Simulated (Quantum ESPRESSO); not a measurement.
# CuF3: zone-centre phonons under several settings

```xyz
4
Lattice="3.7648 0.0000 0.0000 0.0000 3.7648 0.0000 0.0000 0.0000 3.7648" Properties=species:S:1:pos:R:3 pbc="T T T"
Cu    0.0000    0.0000    0.0000
F     1.8824    0.0000    0.0000
F     0.0000    0.0000    1.8824
F     0.0000    1.8824    0.0000
```

The cell comes from a database or a generator and needn't be the stable form of this composition.

All runs used Quantum ESPRESSO 7.5; potentials GBRV 1.5 LDA; given cell; no spin polarisation; cutoff 762 eV; occupations fermi-dirac, width 0.05 eV.

```csv
level,k mesh (s: shifted),pressure (GPa),lowest optical mode without the field (cm⁻¹),highest optical mode without the field (cm⁻¹)
LDA,2 × 2 × 2,-9.4,225,527
LDA,4 × 4 × 4,?,?,?
```

Task: What stands in the row left open?

Result: Pressure -6.6 GPa; lowest optical mode without the field 114 cm⁻¹; highest optical mode without the field 525 cm⁻¹.

Caveats: all runs use coarse meshes; the mesh is thin for the phonons of a metal; the cell is more than 3 GPa from zero pressure, which shifts response properties; the run has no spin polarisation.

For the row left open. Caveat: the k mesh is coarse (spacing up to 0.42 Å⁻¹), so the values aren't converged; the mesh is thin for the phonons of a metal; the cell is more than 3 GPa from zero pressure, which shifts response properties; the run has no spin polarisation.

Time and hardware: of two timed runs behind this (LDA phonon), the shorter needed 8.7 min of wall time and the longer 18 min, on one thread of Intel Xeon at 2.5 GHz (Skylake/Cascade Lake). The hosts were shared, so the times are rough.
